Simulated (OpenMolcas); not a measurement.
**Ce³⁺ with 2 ligands (chloride): CASSCF and CASPT2 levels and susceptibility**

Aim: the ligand-field states of Ce³⁺ in this surrounding, its lowest levels with spin-orbit coupling and its magnetic susceptibility.

The numbers are computed with OpenMolcas 26.06 (state-averaged CASSCF and CASPT2, spin-orbit coupling by RASSI with atomic mean-field integrals), except any that are marked as measured or tabulated.

## 1. The system

| Property | Result |
| --- | --- |
| Species | Ce³⁺ (cerium, Z = 58, 55 electrons) |
| Basis | ANO-RCC-VDZP [7s6p4d2f1g], 104 functions with the ligands |
| Scalar Hamiltonian | DKH2, point nucleus |
| Inactive shells | 1s 2s 2p 3s 3p 3d 4s 4p 4d 5s 5p of the metal, and all ligand shells |
| Active space | 1 electron in 7 orbitals (4f) |
| Some configurations of this space | 4f |
| Orbitals | optimised for the highest spin of each parity, averaged over all roots |

The outer shells:

4f
```
4f [↑ ][  ][  ][  ][  ][  ][  ]
```

Ce³⁺ is taken with 2 ligands (chloride) in linear coordination (D∞h) at 2.65 Å. Ligand basis ANO-RCC-VDZP. The distances are assumed, not relaxed.

```xyz
3

Ce    0.0000    0.0000    0.0000
Cl    0.0000    0.0000    2.6500
Cl    0.0000    0.0000   -2.6500
```

The work runs as a chain of OpenMolcas steps in one folder; each step below is one input file. Labels, J, g values, rates, χT and fits are worked out afterwards by a script from the matrices that RASSI stores.

## 2. GATEWAY and SEWARD: basis and integrals

Input file a.inp:

```
&GATEWAY
Coord
3

Ce 0.0 0.0 0.0
Cl 0.000000 0.000000 2.650000
Cl 0.000000 0.000000 -2.650000
Basis=Ce.ANO-RCC-VDZP,Cl.ANO-RCC-VDZP
Group=XYZ
NoMove
AngMom=0.0 0.0 0.0
AMFI
RICD
&SEWARD
```

On the command line:

```sh
$ OMP_NUM_THREADS=1 MOLCAS_MEM=2457 MOLCAS_PROJECT=a pymolcas a.inp > a.log
```

Output:

```text
Basis set label: CE.ANO-RCC...7S6P4D2F1G.

      Electronic valence basis set:
      ------------------
      Associated Effective Charge  58.000000 au
      Associated Actual Charge     58.000000 au
      Nuclear Model: Point charge

      Shell  nPrim  nBasis  Cartesian Spherical Contaminant
         s      25       7        X
         p      22       6        X
         d      15       4                 X
         f      11       2                 X
         g       4       1                 X
                  Relativistic Douglas-Kroll-Hess integrals:
                    - DKH order of Hamiltonian: 2
                    - DKH order of Properties : 0
                  Atomic mean-field integrals
```

## 3. CASSCF: doublets of odd parity, 7 roots

Input file a.inp:

```
&RASSCF
FileOrb=start.orb
Symmetry=2
Spin=2
nActEl=1 0 0
Inactive=24 21
Ras2=0 7
CIRoot=7 7 1
SDav=7
CIMx=300
Iter=150 100
PrWF=0.3
OrbListing=Nothing
MaxOrb=0
LevShft=1.0
>>> COPY $Project.JobIph JOB001
```

On the command line:

```sh
$ OMP_NUM_THREADS=1 MOLCAS_MEM=2457 MOLCAS_PROJECT=a pymolcas a.inp > a.log
```

start.orb holds start orbitals that the driver prepared beforehand, or those of the step before.

Output, shortened:

```text
[...]
      Number of active orbitals                  7
[...]
      Spin quantum number                      0.5
[...]
      Active orbitals                            0   7
[...]
      Number of CSFs                             7
      Number of root(s) required                 7
[...]
      Convergence after 21 iterations
[...]
      Natural orbitals and occupation numbers for root  1
      sym 2:   1.000000  -0.000000  -0.000000   0.000000  -0.000000  -0.000000  -0.000000
      Natural orbitals and occupation numbers for root  2
      sym 2:  -0.000000  -0.000000   1.000000   0.000000   0.000000   0.000000   0.000000
      Natural orbitals and occupation numbers for root  3
      sym 2:   0.000000  -0.000000  -0.000000   0.000000  -0.000000   1.000000   0.000000
::    RASSCF root number  1 Total energy:  -9775.15395588
::    RASSCF root number  2 Total energy:  -9775.15395588
::    RASSCF root number  3 Total energy:  -9775.15002757
::    RASSCF root number  4 Total energy:  -9775.15002757
::    RASSCF root number  5 Total energy:  -9775.14505523
::    RASSCF root number  6 Total energy:  -9775.14505523
::    RASSCF root number  7 Total energy:  -9775.14034822
```

## 4. State interaction with spin-orbit coupling

Input file a.inp:

```
&RASSI
NrOfJobIphs=1 7
1 2 3 4 5 6 7
IphNames
JOB001
EJob
SpinOrbit
DIPRint=1.0
SOCoupling=1000.0
Subsets=2
Property=9
'ANGMOM' 1 'ANGMOM' 2 'ANGMOM' 3 'MLTPL  1' 1 'MLTPL  1' 2 'MLTPL  1' 3
'AMFI' 1 'AMFI' 2 'AMFI' 3
SOProperty=3
'ANGMOM' 1 'ANGMOM' 2 'ANGMOM' 3
```

Output, shortened:

```text
SPIN-FREE ENERGIES:
  (Shifted by EMIN (a.u.) =      -9775.1539558788)
 SF State       Relative EMIN(au)   Rel lowest level(eV)    D:o, cm**(-1)      Abs_M
     1             0.0000000000        0.0000000000              0.0000         3.0
     2             0.0000000000        0.0000000000              0.0000         3.0
     3             0.0039283128        0.1068948362            862.1650         2.0
     4             0.0039283128        0.1068948362            862.1650         2.0
     5             0.0089006491        0.2421990012           1953.4667         1.0
     6             0.0089006491        0.2421990012           1953.4667         1.0
     7             0.0136076566        0.3702831992           2986.5354         0.0
     Dipole printing threshold changed to   1.00000000E+00
Eigenvalues of complex Hamiltonian:
   -----------------------------------
  (Shifted by EMIN (a.u.) =      -9775.1539558788)
 SO State       Relative EMIN(au)   Rel lowest level(eV)    D:o, cm**(-1)      Omega
     1            -0.0057508799        0.0000000000              0.0000         2.5
     2            -0.0057508799        0.0000000000              0.0000         2.5
     3            -0.0012277359        0.1230810181            992.7154         1.5
     4            -0.0012277359        0.1230810181            992.7154         1.5
     5             0.0041979675        0.2707219307           2183.5196         0.5
     6             0.0041979675        0.2707219307           2183.5196         0.5
     7             0.0046284889        0.2824370134           2278.0081         3.5
     8             0.0046284889        0.2824370134           2278.0081         3.5
     9             0.0081492602        0.3782420829           3050.7281         2.5
    10             0.0081492602        0.3782420829           3050.7281         2.5
    11             0.0125322220        0.4975085474           4012.6770         1.5
[...]
```

These steps took 7.9 s in all on 1 thread of Arm Neoverse V1, shared host.

Spin-free states, with their symmetry labels:

```csv
state,degeneracy,E (cm-1)
2Phi,2,0
2Delta,2,862
2Pi,2,1953
2Sigma,1,2987
```

With spin-orbit coupling:

```csv
E (cm-1),Degeneracy,2S+1,g
0.0,2,2,0.00 0.00 4.16
992.7,2,2,0.00 0.00 2.30
2184,2,2,0.50 2.44 2.44
2278,2,2,0.00 0.00 8.00
3051,2,2,0.00 0.00 5.84
4013,2,2,0.00 0.00 3.70
4935,2,2,1.50 4.45 4.45
```

Principal g values are given for doublets only; a zero marks a field direction without first-order Zeeman splitting.

Powder χT (cm³ K/mol): 0.54 at 2 K, 0.54 at 5 K, 0.54 at 10 K, 0.55 at 20 K, 0.56 at 50 K, 0.58 at 100 K, 0.60 at 150 K, 0.62 at 200 K, 0.64 at 250 K, 0.66 at 300 K.

The orbitals of the open shell are 98 to 100 % metal; the Mulliken charge of the metal is +1.95 e.

Stevens parameters of the J = 5/2 multiplet, 2184 cm⁻¹ wide (cm⁻¹): B20 = -1.158e+02, B40 = 1.653e+00.

## 5. CASPT2: IPEA 0.25, imaginary shift 0.1 (closed shells correlated: 5s 5p of the metal, with ligand shells; the Frozen line counts the rest)

Input file a.inp:

```
>>> COPY JOB001 $Project.JobIph
&CASPT2
Multistate=7 1 2 3 4 5 6 7
NoMult
Frozen=19 14
IPEA=0.25
Imaginary=0.1
MaxIter=60
WThr=0.0 0.3 0.05
PrWF=0.5
NoMix
```

Output:

```text
Orbital specifications:
      -----------------------

      Symmetry species                           1   2
                                                ag  au
      Frozen orbitals                           19  14
      Inactive orbitals                          5   7
      Active orbitals                            0   7
      Secondary orbitals                        30  22
      Deleted orbitals                           0   0
      Number of basis functions                 54  50
Type of calculation                        SS-CASPT2
      Fock operator                              state-specific
      IPEA shift                                 0.25
      Real shift                                 0.00
      Imaginary shift                            0.10
      The input orbitals will be transformed to quasi-canonical
Reference energy:       -9775.1539558788
      E2 (Non-variational):      -0.5230929318
      Shift correction:          -0.0009838528
      E2 (Variational):          -0.5240767846
      Total energy:           -9775.6780326634
      Residual norm:              0.0000003004
      Reference weight:           0.82410
      Contributions to the CASPT2 correlation energy
      Active & Virtual Only:         -0.0000000002
      One Inactive Excited:          -0.0288060468
      Two Inactive Excited:          -0.4942868849
Reference energy:       -9775.1539558788
      E2 (Non-variational):      -0.5230929318
      Shift correction:          -0.0009838528
      E2 (Variational):          -0.5240767846
      Total energy:           -9775.6780326634
      Residual norm:              0.0000003004
      Reference weight:           0.82410
      Contributions to the CASPT2 correlation energy
      Active & Virtual Only:         -0.0000000002
      One Inactive Excited:          -0.0288060468
      Two Inactive Excited:          -0.4942868849
::    CASPT2 Root  1     Total energy:  -9775.67803266
::    CASPT2 Root  2     Total energy:  -9775.67803266
::    CASPT2 Root  3     Total energy:  -9775.67383987
::    CASPT2 Root  4     Total energy:  -9775.67384101
::    CASPT2 Root  5     Total energy:  -9775.66893579
::    CASPT2 Root  6     Total energy:  -9775.66893568
::    CASPT2 Root  7     Total energy:  -9775.66339019
```

Time for this run: 5.8 s (1 thread of Arm Neoverse V1, shared host).

SS-CASPT2: lowest energy less the reference's lowest, -0.5241 hartree; reference weights 0.824.

States without spin-orbit coupling:

```csv
state,degeneracy,E (cm-1)
2Phi,2,0
2Delta,2,920
2Pi,2,1997
2Sigma,1,3214
```

With spin-orbit coupling:

| E (cm-1) | Degeneracy | 2S+1 | g |
| --- | --- | --- | --- |
| 0 | 2 | 2 | 0.00 0.00 4.15 |
| 1040 | 2 | 2 | 0.00 0.00 2.30 |
| 2270 | 2 | 2 | 0.45 2.39 2.39 |
| 2270 | 2 | 2 | 0.00 0.00 8.00 |
| 3100 | 2 | 2 | 0.00 0.00 5.85 |
| 4050 | 2 | 2 | 0.00 0.00 3.70 |
| 5110 | 2 | 2 | 1.55 4.39 4.39 |

Powder χT (cm³ K/mol): 0.54 at 2 K, 0.54 at 5 K, 0.54 at 10 K, 0.55 at 20 K, 0.56 at 50 K, 0.58 at 100 K, 0.60 at 150 K, 0.62 at 200 K, 0.64 at 250 K, 0.65 at 300 K.

## 6. The methods side by side

A. CASSCF
B. SS-CASPT2, IPEA 0.25, imaginary shift 0.1 (closed shells correlated: 5s 5p of the metal, with ligand shells; the Frozen line counts the rest)

```csv
method,ground state,first state of that spin (cm-1),first gap with spin-orbit (cm-1),χT at 300 K
A,2Phi,2Delta 862.2,992.7,0.66
B,2Phi,2Delta 920.1,1043.8,0.65
```

## 7. What came out

| quantity | value |
| --- | --- |
| method | SS-CASPT2, IPEA 0.25, imaginary shift 0.1 (closed shells correlated: 5s 5p of the metal, with ligand shells; the Frozen line counts the rest) |
| spin-free ground state | 2Phi, 2-fold in its orbital part |
| first state of the same spin within the active space | 2Delta at 920 cm⁻¹ |
| lowest level | 2-fold, g = 0.00, 0.00, 4.15 |
| next level | 1043.8 cm⁻¹ |
| χT at 300 K | 0.65 cm³ K/mol |
| effective moment at 300 K | 2.29 μB |

Cost by method:

```csv
method,time of its own steps,time with the reference
A. CASSCF,7.9 s,7.9 s
"B. SS-CASPT2, IPEA 0.25, imaginary shift 0.1, +5s 5p",5.8 s,14 s
```

Times are of one thread on a shared host.

**Reading.** The spin-free ground state (2Phi) is 2-fold and keeps the highest spin of the shell.
